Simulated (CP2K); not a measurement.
# CHFO3Si (SMILES O=C1O[Si]1(O)F): PM6, part 2 of 2

CP2K 2026.2. The steps go on from the part before.

### Step 3. The doublet cation

The input, molecule.xyz:

```xyz
7

O      0.813700    -2.073500     1.365600
C      0.227300    -1.124600     0.776100
O     -0.938500    -0.804900     0.194800
Si     0.367300     0.472700     0.113900
O      0.385200     0.852200    -1.502200
F     -0.341000     1.698800     0.926400
H     -0.452800     0.911200    -1.920300
```

The input, job.py:

```python
import numpy as np
from ase.io import read
from ase.calculators.cp2k import CP2K

atoms = read("molecule.xyz")
atoms.set_cell([13.8, 15.8, 15.3])
atoms.center()
template = """
&FORCE_EVAL
  METHOD QS
  &DFT
    CHARGE 1
    MULTIPLICITY 2
    SPIN_POLARIZED T
    &QS
      METHOD PM6
      EPS_DEFAULT 1.0E-10
      &SE
        &COULOMB
          CUTOFF [angstrom] 50
          RC_RANGE [angstrom] 0
        &END COULOMB
        &EXCHANGE
          CUTOFF [angstrom] 50
          RC_RANGE [angstrom] 0
        &END EXCHANGE
      &END SE
    &END QS
    &POISSON
      PERIODIC NONE
      POISSON_SOLVER ANALYTIC
    &END POISSON
    &SCF
      SCF_GUESS ATOMIC
      EPS_SCF 1.0E-07
      MAX_SCF 80
      ADDED_MOS 2
      &DIAGONALIZATION
        ALGORITHM STANDARD
      &END DIAGONALIZATION
      &MIXING
        METHOD DIRECT_P_MIXING
        ALPHA 0.4
      &END MIXING
    &END SCF
    &PRINT
      &MOMENTS
        PERIODIC F
        REFERENCE COM
        MAX_MOMENT 1
      &END MOMENTS
      &MO ON
        ENERGIES T
        OCCUPATION_NUMBERS T
        NDIGITS 6
        &EACH
          QS_SCF 0
        &END EACH
        ADD_LAST NUMERIC
      &END MO
      &HIRSHFELD OFF
      &END HIRSHFELD
    &END PRINT
  &END DFT
  &SUBSYS
  &END SUBSYS
&END FORCE_EVAL
"""
calc = CP2K(command="cp2k.psmp -s", label="calc", inp=template, basis_set=None, basis_set_file=None, potential_file=None, pseudo_potential=None, xc=None, cutoff=None, max_scf=None, charge=None, uks=False,
            force_eval_method=None, print_level="LOW", poisson_solver=None, stress_tensor=False)
atoms.calc = calc
print("E / eV:", round(atoms.get_potential_energy(), 6))
forces = atoms.get_forces()
print(np.array2string(forces, precision=5, suppress_small=True))
print("largest force / (eV/A): %.4f" % np.linalg.norm(forces, axis=1).max())
```

Run with:

```bash
$ OMP_NUM_THREADS=1 python job.py
```

The program printed:

```text
E / eV: -1546.627286
[[-2.12454  2.1906  -1.53785]
 [ 2.07866 -6.42128  3.24972]
 [ 0.92375  0.25641  0.41316]
 [-2.31205  6.13314 -2.34889]
 [ 0.66526 -0.62786  2.42771]
 [ 1.37154 -1.85558 -1.00897]
 [-0.60263  0.32458 -1.19487]]
largest force / (eV/A): 7.4909
```

calc.out:

```text
CP2K| version string:                                       CP2K version 2026.2
 CP2K| Input file name                                                  calc.inp

 GLOBAL| Basis set file name                                           BASIS_SET
 GLOBAL| Potential file name                                           POTENTIAL
 GLOBAL| Coordinate file name                                      __STD_INPUT__
 GLOBAL| Method name                                                        CP2K
 GLOBAL| Project name                                                       calc
 GLOBAL| Run type                                                   ENERGY_FORCE
 GLOBAL| FFT library                                                       FFTW3
 GLOBAL| Diagonalization library                                       ScaLAPACK
 GLOBAL| Global print level                                                  LOW
 GLOBAL| Total number of message passing processes                             1
 GLOBAL| Number of threads for this process                                    1
 GLOBAL| CPU model name                                                  UNKNOWN

 GENERATE|  Preliminary Number of Bonds generated:                             0
 GENERATE|  Achieved consistency in connectivity generation.

 *** WARNING in qs_kind_types.F:2264 :: Information provided in the input ***
 *** file regarding BASIS for KIND <O> will be ignored!                   ***

 *** WARNING in qs_kind_types.F:2264 :: Information provided in the input ***
 *** file regarding BASIS for KIND <C> will be ignored!                   ***

 *** WARNING in qs_kind_types.F:2264 :: Information provided in the input ***
 *** file regarding BASIS for KIND <Si> will be ignored!                  ***

 *** WARNING in qs_kind_types.F:2264 :: Information provided in the input ***
 *** file regarding BASIS for KIND <F> will be ignored!                   ***

 *** WARNING in qs_kind_types.F:2264 :: Information provided in the input ***
 *** file regarding BASIS for KIND <H> will be ignored!                   ***

                                   2008 - 2015

 SEMIEMPIRICAL|                             Coulomb Integral cutoff/taper values
 SEMIEMPIRICAL| Cutoff [a.u.]                                             94.486
 SEMIEMPIRICAL| Taper  [a.u.]                                             94.486
 SEMIEMPIRICAL| Range  [a.u.]                                              0.000

 SEMIEMPIRICAL|                            Exchange Integral cutoff/taper values
 SEMIEMPIRICAL| Cutoff [a.u.]                                             94.486
 SEMIEMPIRICAL| Taper  [a.u.]                                             94.486
 SEMIEMPIRICAL| Range  [a.u.]                                              0.000

 TOTAL NUMBERS AND MAXIMUM NUMBERS

  Total number of            - Atomic kinds:                                   5
                             - Atoms:                                          7
                             - Shell sets:                                    14
                             - Shells:                                        14
                             - Primitive Cartesian functions:                 84
                             - Cartesian basis functions:                     31
                             - Spherical basis functions:                     30

  Maximum angular momentum of the orbital basis functions:                     2

 SCF PARAMETERS         Density guess:                                    ATOMIC
                        --------------------------------------------------------
                        max_scf:                                              80
                        max_scf_history:                                       0
                        max_diis:                                              4
                        --------------------------------------------------------
                        eps_scf:                                        1.00E-07
                        eps_scf_history:                                0.00E+00
                        eps_diis:                                       1.00E-01
                        eps_eigval:                                     1.00E-05
                        --------------------------------------------------------
                        level_shift [a.u.]:                             0.000000
                        added MOs                                         2    2
                        --------------------------------------------------------
                        Mixing method:                           DIRECT_P_MIXING
                        --------------------------------------------------------
                        No outer SCF

 Extrapolation method: initial_guess

 Spin 1

 Number of electrons:                                                         17
 Number of occupied orbitals:                                                 17
 Number of molecular orbitals:                                                19

 Spin 2

 Number of electrons:                                                         16
 Number of occupied orbitals:                                                 16
 Number of molecular orbitals:                                                18

 Number of orbital functions:                                                 30
 Number of independent orbital functions:                                     30

 SCF WAVEFUNCTION OPTIMIZATION

  Step     Update method      Time    Convergence         Total energy    Change
  ------------------------------------------------------------------------------
     1 P_Mix/Diag. 0.40E+00    0.0     0.40591824       -50.3198996356 -5.03E+01
     2 P_Mix/Diag. 0.40E+00    0.0     0.23068082       -52.5624323577 -2.24E+00
     3 P_Mix/Diag. 0.40E+00    0.0     0.13052060       -54.1009391228 -1.54E+00
     4 P_Mix/Diag. 0.40E+00    0.0     0.08393334       -55.1139727484 -1.01E+00
     5 DIIS/Diag.  0.69E-02    0.0     0.11468322       -55.7630254504 -6.49E-01
     6 P_Mix/Diag. 0.40E+00    0.0     0.01818975       -56.8332475770 -1.07E+00
     7 DIIS/Diag.  0.15E-02    0.0     0.01650843       -56.8337229092 -4.75E-04
     8 DIIS/Diag.  0.36E-02    0.0     0.00796852       -56.8351725387 -1.45E-03
     9 DIIS/Diag.  0.39E-02    0.0     0.00343751       -56.8347005675  4.72E-04
    10 DIIS/Diag.  0.37E-02    0.0     0.00149136       -56.8349028683 -2.02E-04
    11 DIIS/Diag.  0.38E-02    0.0     0.09384167       -56.8348152644  8.76E-05
    12 DIIS/Diag.  0.75E-03    0.0     0.00560476       -56.8374701027 -2.65E-03
    13 DIIS/Diag.  0.37E-03    0.0     0.00294938       -56.8374954275 -2.53E-05
    14 DIIS/Diag.  0.20E-03    0.0     0.00152940       -56.8375040791 -8.65E-06
    15 DIIS/Diag.  0.11E-03    0.0     0.00126566       -56.8375076857 -3.61E-06
    16 DIIS/Diag.  0.51E-04    0.0     0.00058248       -56.8375091134 -1.43E-06
    17 DIIS/Diag.  0.16E-04    0.0     0.00021459       -56.8375093522 -2.39E-07
    18 DIIS/Diag.  0.51E-05    0.0     0.00002417       -56.8375093887 -3.64E-08
    19 DIIS/Diag.  0.32E-05    0.0     0.00001134       -56.8375093906 -1.99E-09
    20 DIIS/Diag.  0.16E-05    0.0     0.00001024       -56.8375093911 -5.01E-10
    21 DIIS/Diag.  0.95E-06    0.0     0.00000732       -56.8375093913 -1.55E-10
    22 DIIS/Diag.  0.57E-06    0.0     0.00000302       -56.8375093914 -6.21E-11
    23 DIIS/Diag.  0.43E-06    0.0     0.00000229       -56.8375093914 -2.16E-11
    24 DIIS/Diag.  0.34E-06    0.0     0.00000117       -56.8375093914 -1.53E-11
    25 DIIS/Diag.  0.29E-06    0.0     0.00000285       -56.8375093914 -5.75E-12
    26 DIIS/Diag.  0.17E-06    0.0     0.00000145       -56.8375093914 -1.02E-11
    27 DIIS/Diag.  0.13E-06    0.0     0.00000070       -56.8375093914 -2.70E-12
    28 DIIS/Diag.  0.12E-06    0.0     0.00000034       -56.8375093914 -7.11E-13
    29 DIIS/Diag.  0.10E-06    0.0     0.00000078       -56.8375093914 -2.42E-13
    30 DIIS/Diag.  0.86E-07    0.0     0.00000037       -56.8375093914  1.49E-13
    31 DIIS/Diag.  0.78E-07    0.0     0.00000014       -56.8375093914 -2.91E-13
    32 DIIS/Diag.  0.69E-07    0.0     0.00000011       -56.8375093914 -9.24E-14
    33 DIIS/Diag.  0.60E-07    0.0     0.00000014       -56.8375093914 -1.07E-13
    34 DIIS/Diag.  0.53E-07    0.0     0.00000010       -56.8375093914 -4.26E-14

  *** SCF run converged in    34 steps ***

  Core-core repulsion energy [eV]:                           2499.41608423141133
  Core Hamiltonian energy [eV]:                             -2571.20060078291408
  Two-electron integral energy [eV]:                        -2949.68553789776752
  Electronic energy [eV]:                                   -4046.04336973179807

  Total energy [eV]:                                        -1546.62728550038673

  Atomic reference energy [eV]:                              1547.35344125599727
  Heat of formation [kcal/mol]:                                16.74555086241222

 MO| ALPHA EIGENVALUES AND OCCUPATION NUMBERS
 MO|
 MO|  Index      Eigenvalue [a.u.]        Eigenvalue [eV]             Occupation
 MO|      1              -1.683286             -45.804547               1.000000
 MO|      2              -1.459048             -39.702707               1.000000
 MO|      3              -1.417698             -38.577536               1.000000
 MO|      4              -1.307911             -35.590078               1.000000
 MO|      5              -1.049959             -28.570828               1.000000
 MO|      6              -0.894977             -24.353560               1.000000
 MO|      7              -0.859976             -23.401128               1.000000
 MO|      8              -0.841571             -22.900319               1.000000
 MO|      9              -0.813953             -22.148798               1.000000
 MO|     10              -0.768682             -20.916896               1.000000
 MO|     11              -0.761118             -20.711080               1.000000
 MO|     12              -0.756124             -20.575178               1.000000
 MO|     13              -0.723321             -19.682575               1.000000
 MO|     14              -0.688237             -18.727894               1.000000
 MO|     15              -0.684232             -18.618891               1.000000
 MO|     16              -0.656303             -17.858918               1.000000
 MO|     17              -0.610382             -16.609351               1.000000
 MO|     18              -0.265388              -7.221569               0.000000
 MO|     19              -0.231963              -6.312038               0.000000
 MO| Sum:                                                              17.000000
 MO| E(Fermi):           -0.610382 a.u.        -16.609351 eV
 MO| Band gap:            0.344995 a.u.          9.387782 eV

 MO| BETA EIGENVALUES AND OCCUPATION NUMBERS
 MO|
 MO|  Index      Eigenvalue [a.u.]        Eigenvalue [eV]             Occupation
 MO|      1              -1.682708             -45.788816               1.000000
 MO|      2              -1.399155             -38.072952               1.000000
 MO|      3              -1.358600             -36.969395               1.000000
 MO|      4              -1.304210             -35.489357               1.000000
 MO|      5              -1.003845             -27.316024               1.000000
 MO|      6              -0.884391             -24.065498               1.000000
 MO|      7              -0.839165             -22.834837               1.000000
 MO|      8              -0.798066             -21.716467               1.000000
 MO|      9              -0.791487             -21.537456               1.000000
 MO|     10              -0.761511             -20.721763               1.000000
 MO|     11              -0.754912             -20.542202               1.000000
 MO|     12              -0.750743             -20.428750               1.000000
 MO|     13              -0.694367             -18.894695               1.000000
 MO|     14              -0.676302             -18.403104               1.000000
 MO|     15              -0.646449             -17.590761               1.000000
 MO|     16              -0.629878             -17.139860               1.000000
 MO|     17              -0.304836              -8.295021               0.000000
 MO|     18              -0.256466              -6.978805               0.000000
 MO| Sum:                                                              16.000000
 MO| E(Fermi):           -0.629878 a.u.        -17.139860 eV
 MO| Band gap:            0.325042 a.u.          8.844839 eV

 SE_DIPOLE| Dipole type                                             non-periodic
 SE_DIPOLE| Moment [a.u.]          -0.97768197       0.18968304       0.17184514
 SE_DIPOLE| Moment [Debye]         -2.48501945       0.48212615       0.43678673
 SE_DIPOLE| Derivative [a.u.]       0.00000000       0.00000000       0.00000000

 ENERGY| Total FORCE_EVAL ( QS ) energy [hartree]            -56.837509391413960

 -------------------------------------------------------------------------------
 -                                                                             -
 -                                T I M I N G                                  -
 -                                                                             -
 -------------------------------------------------------------------------------
 SUBROUTINE                       CALLS  ASD         SELF TIME        TOTAL TIME
                                MAXIMUM       AVERAGE  MAXIMUM  AVERAGE  MAXIMUM
 CP2K                                 1  1.0    0.038    0.038    0.144    0.144
 qs_forces                            1  2.0    0.000    0.000    0.094    0.094
 qs_energies                          1  3.0    0.000    0.000    0.090    0.090
 scf_env_do_scf                       1  4.0    0.000    0.000    0.089    0.089
 scf_env_do_scf_inner_loop           34  5.0    0.002    0.002    0.088    0.088
 qs_scf_new_mos                      34  6.0    0.000    0.000    0.064    0.064
 calculate_dm_sparse                 68  7.0    0.000    0.000    0.038    0.038
 cp_dbcsr_plus_fm_fm_t               68  8.0    0.001    0.001    0.038    0.038
 dbcsr_multiply_generic              68  9.0    0.002    0.002    0.029    0.029
 rebuild_ks_matrix                   35  6.9    0.000    0.000    0.020    0.020
 build_se_fock_matrix                35  7.9    0.000    0.000    0.020    0.020
 qs_ks_update_qs_env                 34  6.0    0.000    0.000    0.019    0.019
 make_m2s                           136 10.0    0.001    0.001    0.015    0.015
 build_fock_matrix_coulomb           35  8.9    0.004    0.004    0.015    0.015
 eigensolver_simple                  68  7.0    0.002    0.002    0.010    0.010
 -------------------------------------------------------------------------------

 -------------------------------------------------------------------------------
```

It took 0.97 s on 1 thread of Arm Neoverse V1, shared host.

### Step 4. What came out

The summary covers parts 1 to 2.

At PM6:

```
                                          quantity            value
                     singlet CHFO3Si: total energy     -57.16257 Eh
                    singlet CHFO3Si: dipole moment           4.26 D
                      singlet CHFO3Si: HOMO energy         -9.50 eV
                      singlet CHFO3Si: LUMO energy         -2.40 eV
                    singlet CHFO3Si: HOMO–LUMO gap          7.10 eV
                singlet CHFO3Si: heat of formation  -187.2 kcal/mol
                      doublet cation: total energy     -56.83751 Eh
doublet cation: HOMO energy (highest over α and β)        -16.61 eV
 doublet cation: LUMO energy (lowest over α and β)         -8.30 eV
                 doublet cation: heat of formation    16.7 kcal/mol
vertical ionisation energy (to the doublet cation)         8.845 eV
```

What this shows: Removing an electron at fixed nuclei costs 8.85 eV (204 kcal/mol).
